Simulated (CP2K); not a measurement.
# GFN2-xTB run of InH3O (InH2(OH))

Aim: the vertical ionisation energy of InH3O (InH2(OH)) at GFN2-xTB, from 2 runs. 

The calculation is run with CP2K 2026.2.

4 further runs of the same task are left out: 2 that didn't finish, 2 set aside as unsound or not needed.

### 1 The system as given

The species is InH3O (5 atoms), meant as a singlet with charge 0. As SMILES, `[H][In]([H])[OH]`. The shape comes from GFN2-xTB, which is rough for such elements, and wasn't checked as a minimum.

Bond lengths: In1–O4 1.926 Å, In1–H2 1.685 Å, In1–H3 1.704 Å, O4–H5 0.956 Å. Angles: In1–O4–H5 123.8°, H2–In1–O4 112.6°, H3–In1–O4 121.5°, H2–In1–H3 125.9°.

### 2 Energy and gradient at GFN2-xTB

calc.inp reads:

```
&GLOBAL
  PROJECT calc
  RUN_TYPE ENERGY_FORCE
  PRINT_LEVEL MEDIUM
&END GLOBAL

&FORCE_EVAL
  METHOD QUICKSTEP
  &DFT
    &QS
      METHOD XTB
      EPS_DEFAULT 1.0E-10
      &XTB
        GFN_TYPE TBLITE
        &TBLITE
          METHOD GFN2
        &END TBLITE
        CHECK_ATOMIC_CHARGES F
      &END XTB
    &END QS
    &POISSON
      PERIODIC NONE
      POISSON_SOLVER ANALYTIC
    &END POISSON
    &SCF
      SCF_GUESS ATOMIC
      EPS_SCF 1.0E-07
      MAX_SCF 150
      ADDED_MOS 4
      &DIAGONALIZATION
        ALGORITHM STANDARD
      &END DIAGONALIZATION
      &MIXING
        METHOD DIRECT_P_MIXING
        ALPHA 0.4
      &END MIXING
      &SMEAR ON
        METHOD FERMI_DIRAC
        ELECTRONIC_TEMPERATURE [K] 300
      &END SMEAR
    &END SCF
    &PRINT
      &MOMENTS
        PERIODIC F
        REFERENCE COM
        MAX_MOMENT 1
      &END MOMENTS
      &MO ON
        ENERGIES T
        OCCUPATION_NUMBERS T
        NDIGITS 6
        &EACH
          QS_SCF 0
        &END EACH
        ADD_LAST NUMERIC
      &END MO
      &HIRSHFELD OFF
      &END HIRSHFELD
    &END PRINT
  &END DFT
  &SUBSYS
    &CELL
      ABC 11.3 11.3 8.7
      PERIODIC NONE
    &END CELL
    &COORD
      In     0.340170     0.465720    -0.104120
      H      2.012910     0.451630    -0.310070
      H     -0.660060     1.845200    -0.135400
      O     -0.382610    -1.293370     0.200710
      H     -1.310410    -1.469180     0.348880
    &END COORD
    &TOPOLOGY
      &CENTER_COORDINATES
      &END CENTER_COORDINATES
    &END TOPOLOGY
  &END SUBSYS
  &PRINT
    &FORCES ON
    &END FORCES
  &END PRINT
&END FORCE_EVAL
```

Run with:

```sh
$ OMP_NUM_THREADS=1 cp2k.psmp calc.inp > calc.out
```

Standard output:

```text
CP2K| version string:                                       CP2K version 2026.2
[...]
 GLOBAL| Method name                                                        CP2K
[...]
 GLOBAL| Run type                                                   ENERGY_FORCE
[...]
                             - Atoms:                                          5
[...]
                             - Spherical basis functions:                     16
[...]
 Number of electrons:                                                         12
[...]
  *** SCF run converged in    18 steps ***
[...]
  Fermi energy:                                                -0.29313565390830
[...]
 TB_DIPOLE| Moment [Debye]         -0.68080762       1.18824502      -0.04617986
 TB_DIPOLE| Derivative [a.u.]       0.00000000       0.00000000       0.00000000
[...]
 ENERGY| Total FORCE_EVAL ( QS ) energy [hartree]             -6.788406629229878
 FORCES| Atomic forces [hartree/bohr]
 FORCES|   Atom     x               y               z               |f|
 FORCES|      1  2.77209306E-04 -7.08263284E-05  2.12028885E-04   3.56114611E-04
 FORCES|      2 -1.61187879E-04 -2.58748522E-06 -8.10559348E-05   1.80439164E-04
 FORCES|      3 -4.84245555E-05  2.24006742E-05 -7.69072170E-05   9.36026058E-05
 FORCES|      4 -6.15591743E-05  1.79323366E-04 -1.87195741E-05   1.90517253E-04
 FORCES|      5 -6.03769644E-06 -1.28310226E-04 -3.53461589E-05   1.33226570E-04
 FORCES| Sum     2.08327753E-17 -1.59919820E-17 -7.79947938E-18
 FORCES| Total atomic force                                       2.73967132E-17
[...]
```

Wall time 1.1 s (1 thread of Intel Xeon Platinum 8375C at 2.90GHz (Ice Lake), shared host); peak memory 0.19 GiB.

### 3 The doublet cation at the same level

gas.inp reads:

```
&global
  project_name gas
  run_type ENERGY_FORCE
  print_level MEDIUM
&end global

&force_eval
  method QS
  &dft
    charge 1
    multiplicity 2
    uks T
    ! Quickstep
    &qs
      method XTB
      eps_default 1.0E-10
      &xtb
        gfn_type TBLITE
        &tblite
          method GFN2
        &end tblite
        check_atomic_charges F
      &end xtb
    &end qs
    &poisson
      periodic NONE
      poisson_solver ANALYTIC
    &end poisson
    ! SCF settings
    &scf
      scf_guess ATOMIC
      eps_scf 1.0E-07
      max_scf 150
      added_mos 2
      &diagonalization
        algorithm STANDARD
      &end diagonalization
      &mixing
        method DIRECT_P_MIXING
        alpha 0.4
      &end mixing
    &end scf
    &print
      &moments
        periodic F
        reference COM
        max_moment 1
      &end moments
      &mo ON
        energies T
        occupation_numbers T
        ndigits 6
        &each
          qs_scf 0
        &end each
        add_last NUMERIC
      &end mo
      &hirshfeld OFF
      &end hirshfeld
    &end print
  &end dft
  &subsys
    &cell
      abc [angstrom] 11.3 11.3 8.7
      periodic NONE
    &end cell
    &coord
      In     0.340170     0.465720    -0.104120
      H      2.012910     0.451630    -0.310070
      H     -0.660060     1.845200    -0.135400
      O     -0.382610    -1.293370     0.200710
      H     -1.310410    -1.469180     0.348880
    &end coord
    &topology
      &center_coordinates
      &end center_coordinates
    &end topology
  &end subsys
  ! extra output
  &print
    &forces ON
    &end forces
  &end print
&end force_eval
```

Run with:

```sh
$ OMP_NUM_THREADS=1 cp2k.psmp -i gas.inp > gas.out 2>&1
```

Standard output:

```text
CP2K| version string:                                       CP2K version 2026.2
[...]
 GLOBAL| Method name                                                        CP2K
[...]
 GLOBAL| Run type                                                   ENERGY_FORCE
[...]
                             - Atoms:                                          5
[...]
                             - Spherical basis functions:                     16
[...]
 Number of electrons:                                                          6
[...]
  *** SCF run converged in    49 steps ***
[...]
  Fermi energy:                                                -0.65876408122925
[...]
 TB_DIPOLE| Moment [Debye]         -0.39628107       2.82405913      -0.25891170
 TB_DIPOLE| Derivative [a.u.]       0.00000000       0.00000000       0.00000000
[...]
 ENERGY| Total FORCE_EVAL ( QS ) energy [hartree]             -6.247256378991982
 FORCES| Atomic forces [hartree/bohr]
 FORCES|   Atom     x               y               z               |f|
 FORCES|      1 -4.63834713E-03 -2.35752105E-02  3.50736308E-03   2.42818123E-02
 FORCES|      2  1.18886775E-02  2.38140698E-03 -1.81235561E-03   1.22595426E-02
 FORCES|      3 -6.99744072E-03  1.42354568E-02 -8.36921026E-04   1.58843585E-02
 FORCES|      4  4.18583855E-03  1.41684112E-02 -2.35635057E-03   1.49605317E-02
 FORCES|      5 -4.43872823E-03 -7.21006456E-03  1.49826413E-03   8.59837977E-03
 FORCES| Sum     1.64798730E-17 -3.72965547E-17 -1.51788304E-18
 FORCES| Total atomic force                                       4.08034702E-17
[...]
```

Wall time 1.4 s (1 thread of Intel Xeon Platinum 8375C at 2.90GHz (Ice Lake), shared host); peak memory 0.19 GiB.

### 4 Outcome

Level: GFN2-xTB.

| quantity | value |
| --- | --- |
| singlet InH3O: total energy | -6.78841 Eh |
| singlet InH3O: dipole moment (from atomic charges alone) | 1.37 D |
| singlet InH3O: HOMO energy | -11.62 eV |
| singlet InH3O: LUMO energy | -7.06 eV |
| singlet InH3O: HOMO–LUMO gap | 4.56 eV |
| singlet InH3O: largest force on an atom | 0.018 eV/Å |
| doublet cation: total energy | -6.24726 Eh |
| doublet cation: HOMO energy (highest over α and β) | -18.00 eV |
| doublet cation: LUMO energy (lowest over α and β) | -17.86 eV |
| doublet cation: largest force on an atom | 1.249 eV/Å |
| vertical ionisation energy (to the doublet cation) | 14.725 eV |

In words: Removing an electron at fixed nuclei costs 14.73 eV (340 kcal/mol). xTB total energies overstate such differences by several eV unless an empirical shift is taken off; none is applied here. The dipole (singlet InH3O) comes from point charges on the atoms alone, without atomic dipoles, so it is partial.
